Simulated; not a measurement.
# Rb2Ge: a trial structure relaxed, part 2 of 4

Where does Rb2Ge go from the start given, MoSi2 (C11b) type (I4/mmm, No. 139)?

DFT PBE, scalar-relativistic, plane waves, PAW. Earlier steps stand in the parts before.

**4. Full relaxation**

File input.yaml:

```yaml
crystal:
  lattice:
    - [-2.154349284, 2.154349284, 7.3320074523]
    - [2.154349284, -2.154349284, 7.3320074523]
    - [2.154349284, 2.154349284, -7.3320074523]
  atoms:
    - { symbol: Rb, position: [0.6347426216, 0.6347426216, 0.0] }
    - { symbol: Rb, position: [0.3652573784, 0.3652573784, 0.0] }
    - { symbol: Ge, position: [0.0, 0.0, 0.0] }
basis:
  ecutwfc: 420
kpoints:
  mp_grid: { grid: [16, 16, 16] }
hamiltonian:
  xc: pbe
scf:
  occupations: { method: gaussian, width: 0.1 }
output:
  forces: true
  stress: true
  eigenvalues: true
relax:
  adjacent_minimum: "off"
  f_tol: 0.01
  max_steps: 80
  cell: { stress_tol: 0.05 }
```

Started as:

```
$ dft run input.yaml --threads 1 --pin off --max-ram 2560MiB --backend cpu --events-out ev --progress --plain --runs-dir out
```

The program printed:

```text
Warning: RAYON_NUM_THREADS=1 ignored (pool sized by the plan → 1); use --threads N
basis.fft_grid_basis auto: the FFT boxes are laid along the combinations [[1, 0, 1], [0, 1, 1], [0, 0, 1]] of the cell's own vectors, 4.309, 4.309 and 7.940 Å long. The dense box has 30×30×54 points. Along the cell's own vectors, as sized, it would have 54×54×54, 3.24 times as many. Of the 16 symmetry operations that the crystal satisfies within crystal.symmetry.tolerance (time reversal apart; of a slab, those that keep its plane) the dense box along the cell's own vectors carries 16, and the one as laid loses 12 of those. basis.fft_grid_basis: typed keeps the cell's own vectors: state it where this run's energies or levels are differenced outside the engine with another run's, or held beside a run that keeps those vectors.
Engine: dft, aarch64-unknown-linux-gnu
Pseudopotentials: kind: paw
Pseudopotential: Rb, paw, valence charge 9, recommended cutoff 420 eV (normal), Rb.paw
Pseudopotential: Ge, paw, valence charge 14, recommended cutoff 420 eV (normal), Ge.paw
Functional definition: PBE
  parameter kappa = 0.804
  parameter beta = 0.06672455060314922
  exchange = pbe_x(kappa = kappa, mu = beta*pi^2/3)
  correlation = pbe_c(beta = beta)
Crystal: 3 atoms, lattice volume = 136.118 Å³
Basis set: ecut = 420 eV, 2673 PW (Γ), FFT grids on a1+a3, a2+a3, a3, exchange–correlation on 60×60×108 points (8 copies of the dense FFT grid, shifted against one another)
Bands: 20, of which v1, the nominal top of the filled ones, is band 16 counted from 1 (15 counted from 0)
Symmetry: 16 space group operations
Space group: I4/mmm (ITA 139), of the structure as read, at distance tolerance 5.1e-5 Å
k-points: 349 of 4096
Non-local potential: Rb, projectors of the file, l = 0: 3, l = 1: 2, l = 2: 2
Non-local potential: Ge, projectors of the file, l = 0: 2, l = 1: 2, l = 2: 3, l = 3: 1
PAW form: soft (Blöchl's): semilocal exchange-correlation on the pseudo side does not see the compensation charge
PAW one-centre angular grid: Rb, 110 points (default); XC on 64 Gauss nodes
PAW one-centre angular grid: Ge, 590 points (default); XC on 64 Gauss nodes
Initial density: superposition of atomic densities (neutral atoms: chi_scale 0, normalization atom), corrected by the library's trained network
Initial wavefunctions: pseudopotential atomic-orbital guess
Functional: x = pbe(κ = 0.804, μ = 0.2195149727645171), c = pbe(β = 0.06672455060314922)
SCF iter   1: F=—  HF=-10828.950856 eV  |F-HF|=—  |Δ(HF+E_count)|=         —  Δρ=2.89e-3  dr2=2.38e-2  ethr=1.77e-3  ⟨swp⟩=7.3  Hψ=35111  notcnv=0
preconditioner: auto → LDOS  [metal: Δε(μ)=0.006 eV  Ē_g=10.894 eV  σ=0.100 eV  W_gap=0.03  n_scr=24 (ndim 8)  ℏωp=13.5 eV  f_vac=0.044  D(μ)=3.16/eV (n_scr^D=20)  β→1.0]
SCF iter   2: F=—  HF=-10828.946278 eV  |F-HF|=—  |Δ(HF+E_count)|=   4.58e-3  Δρ=1.20e-3  dr2=2.01e-3  ethr=7.45e-5  ⟨swp⟩=2.4  Hψ=12648  notcnv=0
SCF iter   3: F=—  HF=-10828.946482 eV  |F-HF|=—  |Δ(HF+E_count)|=   2.04e-4  Δρ=2.69e-4  dr2=2.41e-4  ethr=6.30e-6  ⟨swp⟩=2.4  Hψ=9449  notcnv=0
SCF iter   4: F=—  HF=-10828.946524 eV  |F-HF|=—  |Δ(HF+E_count)|=   4.20e-5  Δρ=1.19e-4  dr2=1.47e-5  ethr=7.55e-7  ⟨swp⟩=2.0  Hψ=11859  notcnv=0
SCF iter   5: F=—  HF=-10828.946528 eV  |F-HF|=—  |Δ(HF+E_count)|=   3.26e-6  Δρ=3.66e-5  dr2=3.11e-6  ethr=4.58e-8  ⟨swp⟩=2.0  Hψ=11882  notcnv=0
SCF iter   6: F=—  HF=-10828.946528 eV  |F-HF|=—  |Δ(HF+E_count)|=   6.42e-7  Δρ=1.20e-5  dr2=3.56e-7  ethr=9.71e-9  ⟨swp⟩=2.0  Hψ=11869  notcnv=0
SCF iter   7: F=—  HF=-10828.946528 eV  |F-HF|=—  |Δ(HF+E_count)|=   1.57e-7  Δρ=5.96e-6  dr2=1.14e-7  ethr=3.13e-10  ⟨swp⟩=6.5  Hψ=34804  notcnv=0
SCF iter   8: F=-10828.946528 eV  HF=-10828.946528 eV  |F-HF|=2.06e-9  |Δ(HF+E_count)|=   5.86e-9  Δρ=1.38e-6  dr2=3.43e-9  ethr=3.13e-10  ⟨swp⟩=4.0  Hψ=22833  notcnv=0
SCF 1 converged in 8 iterations: F = -10828.946528 eV  dr2 = 3.43e-9
relax step   1: F+E_penalty+E_count = -10828.94652848 eV  Δ(F+E_penalty+E_count) = +0.000e0 eV  max|allowed force component| = 2.631e-2 eV/Å  Δτ_max = 0.0000 Å  P = +0.180 GPa  Ω = 136.118 Å³  (8 SCF iters, dr2 threshold 1.00e-7 eV, accepted)
Crystal: 3 atoms, lattice volume = 137.339 Å³
Basis set: ecut = 420 eV, 2689 PW (Γ), FFT grids on a1+a3, a2+a3, a3, exchange–correlation on 60×60×108 points (8 copies of the dense FFT grid, shifted against one another)
Initial density: handed on by an earlier stage of this run
Initial wavefunctions: those handed on with the density
iter 1 solved again at ethr=6.29e-6 eV; its pass at ethr=3.10e-3 eV (dr2=2.01e-3 eV) is discarded
SCF iter   1: F=—  HF=-10828.949180 eV  |F-HF|=—  |Δ(HF+E_count)|=         —  Δρ=5.29e-4  dr2=2.02e-3  ethr=6.29e-6  ⟨swp⟩=3.2  Hψ=45414  notcnv=0
preconditioner: auto → LDOS  [metal: Δε(μ)=0.002 eV  Ē_g=10.903 eV  σ=0.100 eV  W_gap=0.01  n_scr=24 (ndim 8)  ℏωp=13.4 eV  f_vac=0.034  D(μ)=3.86/eV (n_scr^D=32)  β→1.0]
SCF iter   2: F=—  HF=-10828.948910 eV  |F-HF|=—  |Δ(HF+E_count)|=   2.70e-4  Δρ=4.27e-4  dr2=4.99e-4  ethr=6.29e-6  ⟨swp⟩=2.0  Hψ=10147  notcnv=0
SCF iter   3: F=—  HF=-10828.948790 eV  |F-HF|=—  |Δ(HF+E_count)|=   1.21e-4  Δρ=9.50e-5  dr2=4.07e-5  ethr=1.56e-6  ⟨swp⟩=2.3  Hψ=11521  notcnv=0
SCF iter   4: F=—  HF=-10828.948801 eV  |F-HF|=—  |Δ(HF+E_count)|=   1.16e-5  Δρ=4.20e-5  dr2=4.09e-6  ethr=1.27e-7  ⟨swp⟩=2.0  Hψ=11870  notcnv=0
SCF iter   5: F=—  HF=-10828.948802 eV  |F-HF|=—  |Δ(HF+E_count)|=   2.41e-7  Δρ=1.72e-5  dr2=8.08e-7  ethr=1.28e-8  ⟨swp⟩=2.1  Hψ=11610  notcnv=0
SCF iter   6: F=-10828.948802 eV  HF=-10828.948802 eV  |F-HF|=2.88e-8  |Δ(HF+E_count)|=   3.24e-7  Δρ=4.00e-6  dr2=3.25e-8  ethr=5.74e-10  ⟨swp⟩=7.0  Hψ=34143  notcnv=0
SCF 2 converged in 6 iterations: F = -10828.948802 eV  dr2 = 3.25e-8
relax step   2: F+E_penalty+E_count = -10828.94880185 eV  Δ(F+E_penalty+E_count) = -2.273e-3 eV  max|allowed force component| = 1.344e-2 eV/Å  Δτ_max = 0.0154 Å  P = +0.147 GPa  Ω = 137.339 Å³  energy of the carried Pulay correction = -3.089e-5 eV  (6 SCF iters, dr2 threshold 1.84e-7 eV, accepted)
Crystal: 3 atoms, lattice volume = 144.281 Å³
Basis set: ecut = 420 eV, 2841 PW (Γ), FFT grids on a1+a3, a2+a3, a3, exchange–correlation on 60×60×108 points (8 copies of the dense FFT grid, shifted against one another)
iter 1 solved again at ethr=1.30e-4 eV; its pass at ethr=3.10e-3 eV (dr2=4.15e-2 eV) is discarded
SCF iter   1: F=—  HF=-10828.963345 eV  |F-HF|=—  |Δ(HF+E_count)|=         —  Δρ=2.37e-3  dr2=4.14e-2  ethr=1.30e-4  ⟨swp⟩=1.2  Hψ=47460  notcnv=0
preconditioner: auto → LDOS  [metal: Δε(μ)=0.005 eV  Ē_g=10.880 eV  σ=0.100 eV  W_gap=0.03  n_scr=24 (ndim 8)  ℏωp=13.1 eV  f_vac=0.091  D(μ)=4.37/eV (n_scr^D=32)  β→1.0]
SCF iter   2: F=—  HF=-10828.958019 eV  |F-HF|=—  |Δ(HF+E_count)|=   5.33e-3  Δρ=1.76e-3  dr2=8.75e-3  ethr=1.29e-4  ⟨swp⟩=2.0  Hψ=10340  notcnv=0
SCF iter   3: F=—  HF=-10828.956047 eV  |F-HF|=—  |Δ(HF+E_count)|=   1.97e-3  Δρ=4.87e-4  dr2=1.06e-3  ethr=2.73e-5  ⟨swp⟩=2.0  Hψ=11865  notcnv=0
SCF iter   4: F=—  HF=-10828.955975 eV  |F-HF|=—  |Δ(HF+E_count)|=   7.19e-5  Δρ=2.08e-4  dr2=1.15e-4  ethr=3.30e-6  ⟨swp⟩=2.0  Hψ=11880  notcnv=0
SCF iter   5: F=—  HF=-10828.956034 eV  |F-HF|=—  |Δ(HF+E_count)|=   5.87e-5  Δρ=8.96e-5  dr2=2.24e-5  ethr=3.60e-7  ⟨swp⟩=2.1  Hψ=11798  notcnv=0
SCF iter   6: F=—  HF=-10828.956041 eV  |F-HF|=—  |Δ(HF+E_count)|=   7.53e-6  Δρ=1.90e-5  dr2=8.13e-7  ethr=7.01e-8  ⟨swp⟩=2.0  Hψ=11927  notcnv=0
SCF iter   7: F=-10828.956042 eV  HF=-10828.956042 eV  |F-HF|=4.12e-8  |Δ(HF+E_count)|=   6.93e-7  Δρ=5.46e-6  dr2=8.31e-8  ethr=5.77e-10  ⟨swp⟩=7.0  Hψ=37651  notcnv=0
SCF 3 converged in 7 iterations: F = -10828.956042 eV  dr2 = 8.31e-8
relax step   3: F+E_penalty+E_count = -10828.95604197 eV  Δ(F+E_penalty+E_count) = -7.240e-3 eV  max|allowed force component| = 6.800e-3 eV/Å  Δτ_max = 0.0680 Å  P = -0.063 GPa  Ω = 144.281 Å³  energy of the carried Pulay correction = -2.014e-4 eV  (7 SCF iters, dr2 threshold 1.85e-7 eV, accepted)
[... from here on, the SCF cycles and remarks between the steps are left out ...]
relax step   4: F+E_penalty+E_count = -10828.95809689 eV  Δ(F+E_penalty+E_count) = -2.055e-3 eV  max|allowed force component| = 1.278e-2 eV/Å  Δτ_max = 0.0289 Å  P = -0.106 GPa  Ω = 146.744 Å³  energy of the carried Pulay correction = -2.599e-4 eV  (7 SCF iters, dr2 threshold 6.83e-8 eV, accepted)
relax step   5: F+E_penalty+E_count = -10828.96132940 eV  Δ(F+E_penalty+E_count) = -3.233e-3 eV  max|allowed force component| = 1.807e-2 eV/Å  Δτ_max = 0.0477 Å  P = -0.133 GPa  Ω = 150.094 Å³  energy of the carried Pulay correction = -3.379e-4 eV  (7 SCF iters, dr2 threshold 1.08e-7 eV, accepted)
relax step   6: F+E_penalty+E_count = -10828.96323760 eV  Δ(F+E_penalty+E_count) = -1.908e-3 eV  max|allowed force component| = 1.052e-2 eV/Å  Δτ_max = 0.0022 Å  P = -0.098 GPa  Ω = 149.517 Å³  energy of the carried Pulay correction = -3.246e-4 eV  (6 SCF iters, dr2 threshold 9.85e-8 eV, accepted)
relax step   7: F+E_penalty+E_count = -10828.96455109 eV  Δ(F+E_penalty+E_count) = -1.313e-3 eV  max|allowed force component| = 1.165e-4 eV/Å  Δτ_max = 0.0188 Å  P = +0.004 GPa  Ω = 146.647 Å³  energy of the carried Pulay correction = -2.577e-4 eV  (7 SCF iters, dr2 threshold 4.17e-8 eV, accepted)
relax step   8: F+E_penalty+E_count = -10828.96671779 eV  Δ(F+E_penalty+E_count) = -2.167e-3 eV  max|allowed force component| = 1.438e-4 eV/Å  Δτ_max = 0.0000 Å  P = +0.035 GPa  Ω = 146.647 Å³  stress off target by 8.46e-2 GPa  SCF on the basis re-selected at this cell (its energy is not comparable with the rows above)  (11 SCF iters)
relax step   9: F+E_penalty+E_count = -10828.96766476 eV  Δ(F+E_penalty+E_count) = -9.470e-4 eV  max|allowed force component| = 2.484e-3 eV/Å  Δτ_max = 0.0222 Å  P = +0.023 GPa  Ω = 148.300 Å³  energy of the carried Pulay correction = -4.353e-5 eV  (7 SCF iters, dr2 threshold 1.79e-8 eV, accepted)
relax step  10: F+E_penalty+E_count = -10828.96776371 eV  Δ(F+E_penalty+E_count) = -9.895e-5 eV  max|allowed force component| = 1.147e-2 eV/Å  Δτ_max = 0.0104 Å  P = -0.031 GPa  Ω = 149.891 Å³  energy of the carried Pulay correction = -9.173e-5 eV  (9 SCF iters, accepted)
relax step  11: F+E_penalty+E_count = -10828.96773176 eV  Δ(F+E_penalty+E_count) = +3.195e-5 eV  max|allowed force component| = 1.074e-2 eV/Å  Δτ_max = 0.0155 Å  P = +0.026 GPa  Ω = 149.973 Å³  energy of the carried Pulay correction = -9.468e-5 eV  (7 SCF iters, dr2 threshold 8.22e-9 eV, rejected (line search))
relax step  12: F+E_penalty+E_count = -10828.96785561 eV  Δ(F+E_penalty+E_count) = -9.189e-5 eV  max|allowed force component| = 3.809e-4 eV/Å  Δτ_max = 0.0047 Å  P = -0.001 GPa  Ω = 149.708 Å³  energy of the carried Pulay correction = -8.592e-5 eV  (9 SCF iters, accepted)
Basis set: ecut = 420 eV, 2857 PW (Γ), FFT grids on a1+a3, a2+a3, a3, exchange–correlation on 60×60×128 points (8 copies of the dense FFT grid, shifted against one another)
iter 1 solved again at ethr=1.41e-6 eV; its pass at ethr=3.10e-3 eV (dr2=4.52e-4 eV) is discarded
SCF iter   1: F=—  HF=-10828.950207 eV  |F-HF|=—  |Δ(HF+E_count)|=         —  Δρ=4.67e-4  dr2=1.13e-3  ethr=1.41e-6  ⟨swp⟩=3.2  Hψ=54264  notcnv=0
eigensolver tolerance schedule calibrated: the retry pair's looser diagonalisation under-reported the residual by θ = 0.60 (0.18/decade); ethr = c·dr2/N_el runs at the constant in force after the calibration composes with the one it found (an armed cap, an earlier calibration), c = 3.1e-2
preconditioner: auto → LDOS  [metal: Δε(μ)=0.007 eV  Ē_g=10.820 eV  σ=0.100 eV  W_gap=0.04  n_scr=20 (ndim 8)  ℏωp=12.9 eV  f_vac=0.149  D(μ)=3.62/eV (n_scr^D=20)  β→1.0]
SCF iter   2: F=—  HF=-10828.968128 eV  |F-HF|=—  |Δ(HF+E_count)|=   1.79e-2  Δρ=2.42e-4  dr2=1.11e-3  ethr=1.09e-6  ⟨swp⟩=2.0  Hψ=10182  notcnv=0
SCF iter   3: F=—  HF=-10828.967851 eV  |F-HF|=—  |Δ(HF+E_count)|=   2.77e-4  Δρ=1.21e-4  dr2=2.39e-4  ethr=1.07e-6  ⟨swp⟩=2.2  Hψ=9300  notcnv=0
SCF iter   4: F=—  HF=-10828.967912 eV  |F-HF|=—  |Δ(HF+E_count)|=   6.14e-5  Δρ=7.83e-5  dr2=9.72e-5  ethr=2.31e-7  ⟨swp⟩=1.3  Hψ=7100  notcnv=0
SCF iter   5: F=—  HF=-10828.967953 eV  |F-HF|=—  |Δ(HF+E_count)|=   4.10e-5  Δρ=3.68e-5  dr2=2.19e-5  ethr=9.40e-8  ⟨swp⟩=2.0  Hψ=7548  notcnv=0
SCF iter   6: F=—  HF=-10828.967956 eV  |F-HF|=—  |Δ(HF+E_count)|=   2.57e-6  Δρ=2.29e-5  dr2=8.47e-6  ethr=2.12e-8  ⟨swp⟩=1.3  Hψ=7103  notcnv=0
SCF iter   7: F=—  HF=-10828.967952 eV  |F-HF|=—  |Δ(HF+E_count)|=   3.39e-6  Δρ=1.74e-5  dr2=4.57e-6  ethr=8.18e-9  ⟨swp⟩=1.1  Hψ=7014  notcnv=0
SCF iter   8: F=—  HF=-10828.967953 eV  |F-HF|=—  |Δ(HF+E_count)|=   6.72e-7  Δρ=5.31e-6  dr2=3.00e-7  ethr=4.42e-9  ⟨swp⟩=2.2  Hψ=8420  notcnv=0
SCF iter   9: F=—  HF=-10828.967954 eV  |F-HF|=—  |Δ(HF+E_count)|=   5.56e-7  Δρ=9.62e-7  dr2=5.06e-10  ethr=2.90e-10  ⟨swp⟩=2.0  Hψ=9804  notcnv=0
SCF iter  10: F=-10828.967954 eV  HF=-10828.967954 eV  |F-HF|=4.00e-11  |Δ(HF+E_count)|=   5.28e-8  Δρ=1.03e-7  dr2=2.39e-11  ethr=1.00e-12  ⟨swp⟩=5.0  Hψ=41074  notcnv=0
SCF 13 converged in 10 iterations: F = -10828.967954 eV  dr2 = 2.39e-11
relax step  13: F+E_penalty+E_count = -10828.96795374 eV  Δ(F+E_penalty+E_count) = -9.813e-5 eV  max|allowed force component| = 3.969e-4 eV/Å  Δτ_max = 0.0000 Å  P = -0.002 GPa  Ω = 149.708 Å³  stress off target by 1.69e-3 GPa  SCF on the basis re-selected at this cell (its energy is not comparable with the rows above)  (10 SCF iters)
basis re-selected at this cell: Δ(F+E_penalty+E_count) = -9.813e-5 eV, ΔP = -0.000 GPa vs the last step (what re-selecting the basis moved, of the pressure what is left beyond the Pulay correction that the steps carried, after the strain that the cell walked since its last selection, with what the two solves' SCF thresholds leave and, on support functions, any second-order correction that the steps lacked; it is no measure of the basis error at this ecutwfc). The dense FFT grid was sized anew with the basis: this SCF ran on 30×30×64 points, the steps before it on 30×30×60, so part of this shift can come from that change (see relax.cell in the input reference). This SCF's stress stands 1.69e-3 GPa from its target on what of the cell is left free (relax.cell.stress_tol is 5.00e-2 GPa) and its largest allowed force component is 3.97e-4 eV/Å (relax.f_tol is 1.00e-2 eV/Å): within both
SCF converged after 10 iterations
Free energy (F): -10828.967954 eV
Harris-Foulkes:  -10828.967954 eV  (|F-HF|=4.00e-11)
Internal energy: -10828.949994 eV  (E = F + TS)
E sigma→0 (E₀):  -10828.958974 eV
Entropy (-TS):   -0.017959 eV (-5.986 meV/atom)
Fermi energy:    3.673866 eV
--- Per-component energies (eV) ---
  E_band       = -393.198569
  E_kinetic    = 493.093994
  E_local      = -4638.285187  (includes V_loc(G=0)·N_el)
  E_nonlocal   = 761.852919
  E_hartree    = 1853.124259
  E_xc         = -334.570152
  E_vxc        = -335.401869  (∫ρ·V_xc dr)
  E_paw        = -7252.487292  (= ΣΔE_a)
  E_vpaw       = -380.707504  (= ΣTr[D̂ρ^β])
  E_aug_tail   = 0.000330  (compensation charges beyond the density's cutoff)
  E_ewald      = -1711.678866
  E_smearing   = -0.017959  (= −TS)
  E_closure    = -0.000000  (closes the sum)
  Σ components = -10828.967954   (vs F -10828.967954, Δ=0.00e0)
--- Forces (eV/Å), atoms counted from 1 ---
  atom   1  Rb     0.00000000    -0.00000000    -0.00039695
  atom   2  Rb     0.00000000     0.00000000     0.00039695
  atom   3  Ge     0.00000000     0.00000000     0.00000000
  max |Σ_I F_I| component: 1.73e-18 eV/Å
--- Stress (GPa, compression-positive) ---
       -0.001687       0.000000       0.000000
        0.000000      -0.001687      -0.000000
        0.000000       0.000000      -0.001585
  P = ⅓ Tr σ = -0.0017 GPa (-0.017 kbar)
--- Band table (eV; the first three rows and the last of 349) ---
  k-point 0: bands = ["-24.1060", "-24.0956", "-20.4170", "-20.4142", "-20.3418", "-20.3418", "-20.3134", "-8.4303", "-8.1756", "-8.0865", "-8.0865", "-8.0735", "-8.0735", "-3.7663", "2.5216", "3.1594", "5.0997", "5.0997", "6.8903", "6.9561"]
  k-point 1: bands = ["-24.1048", "-24.0944", "-20.4170", "-20.4140", "-20.3418", "-20.3418", "-20.3133", "-8.4238", "-8.1741", "-8.1017", "-8.0964", "-8.0848", "-8.0832", "-3.7337", "2.5990", "3.1857", "4.8974", "4.9870", "7.0543", "7.1288"]
  k-point 2: bands = ["-24.1013", "-24.0912", "-20.4172", "-20.4136", "-20.3419", "-20.3418", "-20.3132", "-8.4053", "-8.1702", "-8.1425", "-8.1246", "-8.1153", "-8.1108", "-3.6439", "2.8133", "3.2636", "4.4810", "4.7177", "7.2797", "7.3091"]
  k-point 348: bands = ["-24.1043", "-24.0972", "-20.4170", "-20.4142", "-20.3418", "-20.3418", "-20.3134", "-8.3834", "-8.2278", "-8.0929", "-8.0929", "-8.0669", "-8.0669", "-3.7516", "2.0322", "4.5253", "5.0945", "5.0945", "5.2972", "6.6833"]
--- Relaxed structure (11 steps of the walk, 10 accepted, 2 SCFs on fresh bases) ---
  F+E_penalty+E_count = -10828.96795374 eV   max|allowed force component| = 3.969e-4 eV/Å   (the final SCF, on the basis selected at the relaxed cell)
  cell:  # Å, volume = 149.7083 Å³
    - [-2.100767868074212, 2.100767868074212, 8.480662266936557]
    - [2.100767868074212, -2.100767868074212, 8.480662266936557]
    - [2.100767868074212, 2.100767868074212, -8.480662266936557]
  atoms:
    - { symbol: Rb, position: [0.6224272436849219, 0.6224272436849219, 3.2558707870517014e-35] }
    - { symbol: Rb, position: [0.37757275631507836, 0.37757275631507836, 7.216995265929744e-35] }
    - { symbol: Ge, position: [-2.9574497285743974e-19, -2.9574497285743974e-19, -1.0677039989626177e-34] }
```

Wall time 15 min (1 thread of Arm Neoverse V1, shared host); peak memory 1.1 GiB.

Relaxation path:

```csv
step,E - E(step 1) (eV/cell),largest force component (eV/Å),pressure (GPa),volume (Å³)
1,0.0000,0.0263,0.18,136.12
2,-0.0023,0.0134,0.15,137.34
3,-0.0095,0.0068,-0.06,144.28
4,-0.0116,0.0128,-0.11,146.74
5,-0.0148,0.0181,-0.13,150.09
6,-0.0167,0.0105,-0.10,149.52
7,-0.0180,0.0001,0.00,146.65
8,-0.0202,0.0001,0.03,146.65
9,-0.0211,0.0025,0.02,148.30
10,-0.0212,0.0115,-0.03,149.89
11,-0.0212,0.0107,0.03,149.97
12,-0.0213,0.0004,0.00,149.71
13,-0.0214,0.0004,0.00,149.71
```

Step 1 is the start. Steps 8, 13 each repeat the geometry before them on a plane-wave basis chosen anew, so the energy can jump there without any move. Step 11 was tried and not accepted.

Lengths and angles in the start's conventional setting:

|  | before | after | change |
| --- | --- | --- | --- |
| a (Å) | 4.309 | 4.202 | -2.5 % |
| b (Å) | 4.309 | 4.202 | -2.5 % |
| c (Å) | 14.664 | 16.961 | +15.7 % |
| volume (Å³/atom) | 45.37 | 49.90 | +10.0 % |
| shortest distance (Å) | 3.631 | 3.625 | -0.2 % |
| space group (0.01 Å) | I4/mmm | I4/mmm | same |

The run keeps the 16 symmetry operations of the start, so it could not have lowered the symmetry.

(Part 2 of 4 ends here.)
